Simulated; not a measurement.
# ThAs2 (UAs2 type): exact exchange against the cheap answer, part 2 of 4

Aim: see how the gap and pressure of ThAs2 (UAs2 type) move with the amount and range of exact exchange, and what each run costs.

DFT at several levels, plane waves, PAW.

### 3 LC-ωPBE

The input, input.yaml:

```yaml
crystal:
  lattice:
    - [4.114425948, 0.0, 0.0]
    - [0.0, 4.114425948, 0.0]
    - [0.0, 0.0, 8.4569213186]
  atoms:
    - { symbol: Th, position: [0.5, 0.0, 0.2825669516] }
    - { symbol: Th, position: [0.0, 0.5, 0.7174330484] }
    - { symbol: As, position: [0.5, 0.0, 0.6414480744] }
    - { symbol: As, position: [0.0, 0.5, 0.3585519256] }
    - { symbol: As, position: [0.0, 0.0, 0.0] }
    - { symbol: As, position: [0.5, 0.5, 0.0] }
basis:
  ecutwfc: 420
  ecutrho_ratio: 4
kpoints:
  mp_grid: { grid: [4, 4, 2] }
hamiltonian:
  xc: lc_wpbe
scf:
  occupations: { method: gaussian, width: 0.05 }
  n_extra_bands: 18
output:
  forces: true
  stress: true
  eigenvalues: true
  populations: true
  hubbard: { sites: [{ species: Th, l: f }] }
  dos: { projected: true, de: 0.02 }
  write_density: true
  write_potential: true
  elf: true
  volumetric_format: npy
```

The run is started by

```sh
$ dft run input.yaml --threads 8 --pin off --max-ram 12288MiB --backend cpu --events-out ev --progress --plain --runs-dir out
```

The log of the run:

```text
[... 2 lines left out ...]
Warning: RAYON_NUM_THREADS=8 ignored (pool sized by the plan → 8); use --threads N
Th: projections on atomic orbitals take those of the free atom [Xe 4f14 5d10] 5f0 6s2 6p6 6d2 7s2, of charge +0.00 (hamiltonian.pseudopotentials.projection_atoms); the dataset's partial waves leave at most 9.8e-5 of an orbital's norm unspanned inside its sphere
scf.n_extra_bands = 18 over 42 filled bands (N_el = 84.0): the run solves 60 bands
Engine: dft, aarch64-unknown-linux-gnu
Pseudopotentials: kind: paw
Pseudopotential: Th, paw, valence charge 12, recommended cutoff 420 eV (normal), Th.paw
Pseudopotential: As, paw, valence charge 15, recommended cutoff 420 eV (normal), As.paw
Functional definition: LC-wPBE
  parameter omega = 0.4/bohr
  exchange = pbe_x_sr(omega) + exact_x_lr(omega)
  correlation = pbe_c
Crystal: 6 atoms, lattice volume = 143.163 Å³
Basis set: ecut = 420 eV, 2797 PW (Γ), exchange–correlation on 60×60×120 points (8 copies of the dense FFT grid, shifted against one another)
Bands: 60, of which v1, the nominal top of the filled ones, is band 42 counted from 1 (41 counted from 0)
Symmetry: 16 space group operations
Space group: P4/nmm (ITA 129), of the structure as read, at distance tolerance 5.2e-5 Å
k-points: 12 of 32
Non-local potential: Th, projectors of the file, l = 0: 3, l = 1: 2, l = 2: 2, l = 3: 3
Non-local potential: As, projectors of the file, l = 0: 2, l = 1: 2, l = 2: 3, l = 3: 1
PAW form: soft (Blöchl's): semilocal exchange-correlation on the pseudo side does not see the compensation charge
PAW frozen core: Th, regenerated for the run's functional, and the local potential with it (the file was generated under x = pbe(κ = 0.804, μ = 0.2195149727645171), c = pbe(β = 0.06672455060314922))
PAW frozen core: As, regenerated for the run's functional, and the local potential with it (the file was generated under x = pbe(κ = 0.804, μ = 0.2195149727645171), c = pbe(β = 0.06672455060314922))
PAW one-centre angular grid: Th, 590 points (default); XC on 64 Gauss nodes
PAW one-centre angular grid: As, 590 points (default); XC on 64 Gauss nodes
Initial density: superposition of atomic densities (neutral atoms: chi_scale 0, normalization atom), corrected by the library's trained network
Initial wavefunctions: pseudopotential atomic-orbital guess
Functional: x = pbe(κ = 0.804, μ = 0.2195149727645171), c = pbe(β = 0.06672455060314922), warm-up for x = pbe(κ = 0.804, μ = 0.2195149727645171) + 1 (exact − pbe) at long range (ω = 0.7558904498503081 Å⁻¹), c = pbe(β = 0.06672455060314922)
SCF iter   1: F=—  HF=-45898.220543 eV  |F-HF|=—  |Δ(HF+E_count)|=         —  Δρ=5.85e-3  dr2=2.88e-2  ethr=1.77e-3  ⟨swp⟩=5.4  Hψ=2947  notcnv=0
preconditioner: auto → none  [insulator: Δε(μ)=0.088 eV  Ē_g=10.914 eV  σ=0.050 eV  W_gap=0.79  n_scr=38 (ndim 8)  ℏωp=19.6 eV  f_vac=0.000  D(μ)=2.61/eV (n_scr^D=16)]
SCF iter   2: F=—  HF=-45898.229469 eV  |F-HF|=—  |Δ(HF+E_count)|=   8.93e-3  Δρ=2.90e-3  dr2=4.75e-3  ethr=3.43e-5  ⟨swp⟩=4.3  Hψ=1787  notcnv=0  defer=5
SCF iter   3: F=—  HF=-45898.234157 eV  |F-HF|=—  |Δ(HF+E_count)|=   4.69e-3  Δρ=9.48e-4  dr2=3.79e-3  ethr=5.65e-6  ⟨swp⟩=4.5  Hψ=1763  notcnv=0  defer=3
iter 4 solved again at ethr=2.46e-7 eV; its pass at ethr=4.51e-6 eV (dr2=2.07e-4 eV) is discarded
SCF iter   4: F=—  HF=-45898.234034 eV  |F-HF|=—  |Δ(HF+E_count)|=   1.24e-4  Δρ=3.38e-4  dr2=2.66e-4  ethr=2.46e-7  ⟨swp⟩=4.2  Hψ=3016  notcnv=0
eigensolver tolerance schedule calibrated: the retry pair's looser diagonalisation under-reported the residual by θ = 0.22 (0.18/decade); ethr = c·dr2/N_el runs at the constant in force after the calibration composes with the one it found (an armed cap, an earlier calibration), c = 3.2e-2
SCF iter   5: F=—  HF=-45898.234062 eV  |F-HF|=—  |Δ(HF+E_count)|=   2.87e-5  Δρ=7.19e-5  dr2=4.04e-6  ethr=1.02e-7  ⟨swp⟩=4.2  Hψ=1483  notcnv=0
SCF iter   6: F=—  HF=-45898.234066 eV  |F-HF|=—  |Δ(HF+E_count)|=   3.29e-6  Δρ=1.76e-5  dr2=3.17e-7  ethr=1.55e-9  ⟨swp⟩=5.0  Hψ=2194  notcnv=0
SCF iter   7: F=—  HF=-45898.234066 eV  |F-HF|=—  |Δ(HF+E_count)|=   1.61e-7  Δρ=4.37e-6  dr2=1.30e-8  ethr=1.22e-10  ⟨swp⟩=4.2  Hψ=1640  notcnv=0
SCF iter   8: F=—  HF=-45898.234066 eV  |F-HF|=—  |Δ(HF+E_count)|=   1.63e-8  Δρ=8.94e-7  dr2=6.73e-10  ethr=4.97e-12  ⟨swp⟩=5.0  Hψ=2031  notcnv=0
SCF iter   9: F=-45898.234066 eV  HF=-45898.234066 eV  |F-HF|=2.91e-11  |Δ(HF+E_count)|=  4.95e-10  Δρ=2.51e-7  dr2=5.64e-11  ethr=1.00e-12  ⟨swp⟩=3.8  Hψ=1515  notcnv=0
SCF 1 converged in 9 iterations: F = -45898.234066 eV  dr2 = 5.64e-11
[... 2 lines left out ...]
Functional: x = pbe(κ = 0.804, μ = 0.2195149727645171) + 1 (exact − pbe) at long range (ω = 0.7558904498503081 Å⁻¹), c = pbe(β = 0.06672455060314922)
Exchange kernel: α = 0.0000 at short range, 1.0000 at long range (ω = 0.7559 Å⁻¹), several ranges, Wigner–Seitz truncation, v(0) = 9373.6446 eV·Å³, q-mesh 4×4×2, nearest image of the exchange supercell L = 16.46 Å, pair-density grid 24×24×45, without the augmentation charges, whose exchange is taken in its separable form by FFT convolution over the k-point mesh (sized by the pseudopotential files, none under that of scf.exx.ecutfock_ratio: 2, 30×30×60 at the most), smooth part of the exact exchange by density-matrix convolution
Frozen-core exchange: fock
[... 9 lines left out ...]
SCF 2 converged in 7 iterations: F = -45874.940748 eV  dr2 = 1.11e-8
  Residual-converged pass: ⟨swp⟩=3.1  Hψ=1577  notcnv=0  max |occ|·‖R‖ = 6.2e-6 eV (tolerance 6.7e-6 eV)  dr2=1.09e-8  dr2_onsite=3.03e-8  max |Δocc| = 6.7e-46
hybrid outer 1: dexx = +2.585e-1 eV, tail = 1.97e-1 eV
Exchange kernel: α = 0.0000 at short range, 1.0000 at long range (ω = 0.7559 Å⁻¹), several ranges, Wigner–Seitz truncation, v(0) = 9373.6446 eV·Å³, q-mesh 4×4×2, nearest image of the exchange supercell L = 16.46 Å, pair-density grid 24×24×45, without the augmentation charges, whose exchange is taken in its separable form by FFT convolution over the k-point mesh (sized by the pseudopotential files, none under that of scf.exx.ecutfock_ratio: 2, 30×30×60 at the most), smooth part of the exact exchange by density-matrix convolution
Frozen-core exchange: fock
[... 9 lines left out ...]
SCF 3 converged in 8 iterations: F = -45875.286622 eV  dr2 = 2.97e-12
  Residual-converged pass: ⟨swp⟩=3.1  Hψ=1639  notcnv=0  max |occ|·‖R‖ = 2.6e-7 eV (tolerance 2.7e-7 eV)  dr2=3.39e-12  dr2_onsite=5.43e-12  max |Δocc| = 1.3e-77
hybrid outer 2: dexx = +3.368e-2 eV, tail = 2.86e-2 eV, Δε = 3.27e-1 eV (about 1.56e-1 eV left of the loop's levels), ΔF = 1.68e-2 eV/Å (tail 8.67e-2)
Exchange kernel: α = 0.0000 at short range, 1.0000 at long range (ω = 0.7559 Å⁻¹), several ranges, Wigner–Seitz truncation, v(0) = 9373.6446 eV·Å³, q-mesh 4×4×2, nearest image of the exchange supercell L = 16.46 Å, pair-density grid 24×24×45, without the augmentation charges, whose exchange is taken in its separable form by FFT convolution over the k-point mesh (sized by the pseudopotential files, none under that of scf.exx.ecutfock_ratio: 2, 30×30×60 at the most), smooth part of the exact exchange by density-matrix convolution
Frozen-core exchange: fock
[... 7 lines left out ...]
SCF 4 converged in 6 iterations: F = -45875.333985 eV  dr2 = 1.28e-10
  Residual-converged pass: ⟨swp⟩=3.9  Hψ=1760  notcnv=0  max |occ|·‖R‖ = 2.7e-7 eV (tolerance 2.7e-7 eV)  dr2=1.30e-10  dr2_onsite=3.13e-11  max |Δocc| = 3.9e-69
hybrid outer 3: dexx = +5.779e-3 eV, tail = 5.35e-3 eV, Δε = 5.89e-2 eV (about 3.10e-2 eV left of the loop's levels), ΔF = 2.90e-2 eV/Å (tail 1.61e-1)
Exchange kernel: α = 0.0000 at short range, 1.0000 at long range (ω = 0.7559 Å⁻¹), several ranges, Wigner–Seitz truncation, v(0) = 9373.6446 eV·Å³, q-mesh 4×4×2, nearest image of the exchange supercell L = 16.46 Å, pair-density grid 24×24×45, without the augmentation charges, whose exchange is taken in its separable form by FFT convolution over the k-point mesh (sized by the pseudopotential files, none under that of scf.exx.ecutfock_ratio: 2, 30×30×60 at the most), smooth part of the exact exchange by density-matrix convolution
Frozen-core exchange: fock
[... 5 lines left out ...]
SCF 5 stopped early in 4 iterations: F = -45875.344050 eV  dr2 = 1.81e-4
  Residual-converged pass: ⟨swp⟩=3.0  Hψ=1194  notcnv=0  max |occ|·‖R‖ = 6.7e-6 eV (tolerance 6.7e-6 eV)  dr2=1.81e-4  dr2_onsite=2.04e-8  max |Δocc| = 1.7e-63
hybrid outer 4: dexx = +2.535e-3 eV, tail = 5.57e-3 eV, Δε = 4.32e-2 eV (about 2.81e-2 eV left of the loop's levels), ΔF = 1.91e-2 eV/Å (tail 5.09e-2)
Exchange kernel: α = 0.0000 at short range, 1.0000 at long range (ω = 0.7559 Å⁻¹), several ranges, Wigner–Seitz truncation, v(0) = 9373.6446 eV·Å³, q-mesh 4×4×2, nearest image of the exchange supercell L = 16.46 Å, pair-density grid 24×24×45, without the augmentation charges, whose exchange is taken in its separable form by FFT convolution over the k-point mesh (sized by the pseudopotential files, none under that of scf.exx.ecutfock_ratio: 2, 30×30×60 at the most), smooth part of the exact exchange by density-matrix convolution
Frozen-core exchange: fock
[... 13 lines left out ...]
SCF 6 converged in 11 iterations: F = -45875.344513 eV  dr2 = 5.46e-11
  Residual-converged pass: ⟨swp⟩=3.2  Hψ=1644  notcnv=0  max |occ|·‖R‖ = 2.6e-7 eV (tolerance 2.7e-7 eV)  dr2=5.60e-11  dr2_onsite=9.99e-12  max |Δocc| = 1.4e-61
hybrid outer 5: dexx = +2.829e-4 eV, tail = 1.44e-5 eV, Δε = 1.25e-2 eV (about 3.93e-3 eV left of the loop's levels), ΔF = 5.11e-3 eV/Å (tail 5.37e-3)
Exchange kernel: α = 0.0000 at short range, 1.0000 at long range (ω = 0.7559 Å⁻¹), several ranges, Wigner–Seitz truncation, v(0) = 9373.6446 eV·Å³, q-mesh 4×4×2, nearest image of the exchange supercell L = 16.46 Å, pair-density grid 24×24×45, without the augmentation charges, whose exchange is taken in its separable form by FFT convolution over the k-point mesh (sized by the pseudopotential files, none under that of scf.exx.ecutfock_ratio: 2, 30×30×60 at the most), smooth part of the exact exchange by density-matrix convolution
Frozen-core exchange: fock
[... 7 lines left out ...]
SCF 7 converged in 6 iterations: F = -45875.344501 eV  dr2 = 4.73e-11
  Residual-converged pass: ⟨swp⟩=3.0  Hψ=1720  notcnv=0  max |occ|·‖R‖ = 2.3e-7 eV (tolerance 2.7e-7 eV)  dr2=4.20e-11  dr2_onsite=2.40e-12  max |Δocc| = 4.2e-62
hybrid outer 6: dexx = +2.201e-6 eV, tail = 2.44e-8 eV, Δε = 1.37e-3 eV (about 1.53e-4 eV left of the loop's levels), ΔF = 1.53e-3 eV/Å (tail 5.41e-4)
Exchange kernel: α = 0.0000 at short range, 1.0000 at long range (ω = 0.7559 Å⁻¹), several ranges, Wigner–Seitz truncation, v(0) = 9373.6446 eV·Å³, q-mesh 4×4×2, nearest image of the exchange supercell L = 16.46 Å, pair-density grid 24×24×45, without the augmentation charges, whose exchange is taken in its separable form by FFT convolution over the k-point mesh (sized by the pseudopotential files, none under that of scf.exx.ecutfock_ratio: 2, 30×30×60 at the most), smooth part of the exact exchange by density-matrix convolution
Frozen-core exchange: fock
[... 18 lines left out ...]
SCF 8 stopped early in 14 iterations: F = -45875.359952 eV  dr2 = 4.16e-7
  Residual-converged pass: ⟨swp⟩=1.7  Hψ=744  notcnv=0  max |occ|·‖R‖ = 6.5e-6 eV (tolerance 6.7e-6 eV)  dr2=4.16e-7  dr2_onsite=4.09e-9  max |Δocc| = 2.8e-119
hybrid outer 1: dexx = +1.171e-3 eV, tail = 8.22e-6 eV
Exchange kernel: α = 0.0000 at short range, 1.0000 at long range (ω = 0.7559 Å⁻¹), several ranges, Wigner–Seitz truncation, v(0) = 9373.6446 eV·Å³, q-mesh 4×4×2, nearest image of the exchange supercell L = 16.46 Å, pair-density grid 24×24×45, without the augmentation charges, whose exchange is taken in its separable form by FFT convolution over the k-point mesh (sized by the pseudopotential files, none under that of scf.exx.ecutfock_ratio: 2, 30×30×60 at the most), smooth part of the exact exchange by density-matrix convolution
Frozen-core exchange: fock
[... 8 lines left out ...]
SCF 9 converged in 7 iterations: F = -45875.359994 eV  dr2 = 7.84e-11
  Residual-converged pass: ⟨swp⟩=4.0  Hψ=1801  notcnv=0  max |occ|·‖R‖ = 2.7e-7 eV (tolerance 2.7e-7 eV)  dr2=7.03e-11  dr2_onsite=4.21e-11  max |Δocc| = 1.1e-115
hybrid outer 2: dexx = +2.107e-6 eV, tail = 6.16e-8 eV, Δε = 9.84e-4 eV (about 1.10e-4 eV left of the loop's levels), ΔF = 1.91e-3 eV/Å (tail 1.23e-3)
Exchange kernel: α = 0.0000 at short range, 1.0000 at long range (ω = 0.7559 Å⁻¹), several ranges, Wigner–Seitz truncation, v(0) = 9373.6446 eV·Å³, q-mesh 4×4×2, nearest image of the exchange supercell L = 16.46 Å, pair-density grid 24×24×45, without the augmentation charges, whose exchange is taken in its separable form by FFT convolution over the k-point mesh (sized by the pseudopotential files, none under that of scf.exx.ecutfock_ratio: 2, 30×30×60 at the most), smooth part of the exact exchange by density-matrix convolution
Frozen-core exchange: fock
[... 4 lines left out ...]
SCF 10 converged in 3 iterations: F = -45875.359994 eV  dr2 = 6.57e-11
  Residual-converged pass: ⟨swp⟩=3.0  Hψ=1687  notcnv=0  max |occ|·‖R‖ = 2.6e-7 eV (tolerance 2.7e-7 eV)  dr2=6.80e-11  dr2_onsite=3.10e-12  max |Δocc| = 1.8e-117
hybrid outer 3: dexx = +1.255e-8 eV, tail = 7.94e-10 eV, Δε = 3.76e-5 eV (about 5.82e-6 eV left of the loop's levels), ΔF = 1.04e-4 eV/Å (tail 1.28e-4)
hybrid SCF converged: 3 outer / 24 inner (+0 warm-up), last move |dexx| = 1.26e-8 eV, tail = 7.94e-10 eV
Stability not checked: this state was not tested for a lower state beside it, because the functional holds exact exchange (a hybrid, or Hartree-Fock), whose exchange loop this test does not read (fock_operator; see scf.lower_state_search)
Free energy (F): -45875.359994 eV
Frozen-core exchange: fock
Harris-Foulkes:  -45875.359994 eV  (|F-HF|=6.55e-11)
Internal energy: -45875.357185 eV  (E = F + TS)
E sigma→0 (E₀):  -45875.358590 eV
Entropy (-TS):   -0.002809 eV (-0.468 meV/atom)
Fermi energy:    12.880433 eV
--- Per-component energies (eV) ---
  E_band       = -1213.547841
  E_kinetic    = 863.404076
  E_local      = -7416.913634  (includes V_loc(G=0)·N_el)
  E_nonlocal   = -2373.842770
  E_hartree    = 3985.849814
  E_xc         = -723.258985
  E_vxc        = -432.359714  (∫ρ·V_xc dr)
  E_exx        = -438.385486  (= α·E_x^exact, valence–valence)
  E_paw        = -31350.711107  (= ΣΔE_a)
  E_vpaw       = 1051.235802  (= ΣTr[D̂ρ^β])
  E_aug_tail   = 0.000033  (compensation charges beyond the density's cutoff)
  E_ewald      = -8422.947506
  E_core_change = 1.448379  (= ΣΔE_core)
  E_smearing   = -0.002809  (= −TS)
  E_closure    = -0.000000  (closes the sum)
  Σ components = -45875.359994   (vs F -45875.359994, Δ=0.00e0)
--- Forces (eV/Å), atoms counted from 1 ---
  atom   1  Th     0.00000000     0.00000000    -0.15747211
  atom   2  Th     0.00000000     0.00000000     0.15747211
  atom   3  As     0.00000000     0.00000000     0.02266968
  atom   4  As     0.00000000     0.00000000    -0.02266968
  atom   5  As     0.00000000     0.00000000     0.00000000
  atom   6  As     0.00000000     0.00000000    -0.00000000
  max |Σ_I F_I| component: 2.78e-17 eV/Å
--- Stress (GPa, compression-positive) ---
       -3.520637       0.000000       0.000000
        0.000000      -3.520637       0.000000
        0.000000       0.000000      -1.399774
  P = ⅓ Tr σ = -2.8137 GPa (-28.137 kbar)
--- Band table (eV; the first three rows and the last of 12) ---
[... 4 lines left out ...]
--- Löwdin populations: 6 sites ---
  site symbol       q [e]
     0     Th     11.4372
     1     Th     11.4372
     2     As     15.4129
     3     As     15.4129
     4     As     15.0665
     5     As     15.0665
  spilling = 0.001987 (of n_electrons = 84.000000)
--- Occupation matrices: 2 shells (Löwdin-built; ε = 2.00e-2, provisional) ---
  Th0 f_5F: site group C4v (4mm)
  Th0 f_5F -      Tr n = 0.2376  λ = 0.020 0.020 0.026 0.027 0.035 0.055 0.055  [7× z3 0.14 E(0.57)]
  Th1 f_5F: site group C4v (4mm)
  Th1 f_5F -      Tr n = 0.2376  λ = 0.020 0.020 0.026 0.027 0.035 0.055 0.055  [7× z3 0.14 E(0.57)]
  Tr n, λ and their labels are of the run-group-symmetrised matrices; stabiliser: 32 of 32 elements of G0×{1,Θ} (closed), max defect 1.4e-16 at τ = 4.2e-3
```

Run time: 77 s. Hardware: 8 threads of Arm Neoverse V1, shared host; peak memory 2.6 GiB.

Result: volume 23.860 Å³/atom, pressure -2.81 GPa, metallic.

Counts of states by energy window, in eV from the Fermi level:

| from | to | total | As 4p | Th 6d | Th 5f |
| --- | --- | --- | --- | --- | --- |
| -7 | -6 | 2.74 | 1.86 | 0.54 | 0.05 |
| -6 | -5 | 4.66 | 3.06 | 1.19 | 0.09 |
| -5 | -4 | 3.53 | 2.30 | 0.85 | 0.17 |
| -4 | -3 | 3.15 | 2.16 | 0.57 | 0.25 |
| -3 | -2 | 1.65 | 1.22 | 0.19 | 0.16 |
| -2 | -1 | 0.51 | 0.37 | 0.05 | 0.06 |
| -1 | 0 | 0.36 | 0.25 | 0.04 | 0.04 |
| 0 | 1 | 0.45 | 0.29 | 0.06 | 0.05 |
| 1 | 2 | 0.67 | 0.42 | 0.10 | 0.08 |
| 2 | 3 | 0.87 | 0.48 | 0.18 | 0.13 |
| 3 | 4 | 1.12 | 0.38 | 0.34 | 0.25 |
| 4 | 5 | 3.16 | 0.51 | 1.37 | 0.87 |
| 5 | 6 | 4.86 | 0.38 | 1.69 | 2.18 |

Below -7 eV the file holds 3.3 more states, down to its end at -10 eV.

Density in a lattice plane of the grid's cell (edges 4.11 and 8.46 Å, at 0.000 of the third edge), which holds Th and As.

Ten even steps from '0' (0.05 e/Å³) to '9' (33.91 e/Å³):
```
210000000001
000000000000
000000000000
000000000000
000000000000
000000100000
000004840000
000002420000
000000000000
000000000000
000000000000
000000000000
000000000000
000000000000
000000000000
000000000000
000000000000
000000000000
210000000001
940000000004
```
Columns run along the first of these edges and rows up along the second, over one cell in 12 and 20 even steps from the bottom left corner. Atoms in the plane (fractional): Th at (0.50, 0.28), As at (0.50, 0.64), As at (0.00, 0.00).

ELF in the same plane.

Ten even steps from ' ' (0.00) to '@' (0.84):
```
--++**++--..  ..--++**++
%%%%##++..      ..++##%%
@@%%++::..........::++%%
==--::--==++++++==--::--
..::==##############==::
..--##%%##++--++##%%##--
..==%%%%**::::::**%%%%==
..--##%%##--::--##%%##--
  ..++##############++..
    ::==####%%####==::  
      ..::--==--::..    
..    ..==%%@@%%==..    
......++@@@@##@@@@++....
..  ::%%@@..  ..@@%%::  
..  ..##@@--  --@@##..  
==--..==@@@@%%@@@@==..--
@@%%++----++++++----++%%
%%@@%%**::..  ..::**%%@@
--++####==......==####++
==::++**==......==**++::
```
Columns run along the first of these edges and rows up along the second, over one cell in 12 and 20 even steps from the bottom left corner. Atoms in the plane (fractional): Th at (0.50, 0.28), As at (0.50, 0.64), As at (0.00, 0.00).

Both are smooth fields of the valence electrons: close to the nuclei they are not physical.

The highest ELF values outside the cores: 0.82 beside As, off the lines to its neighbours, 1.2 Å from As; 0.72 on the As–Th line, 1.1 Å from As.

[end of part 2 of 4]
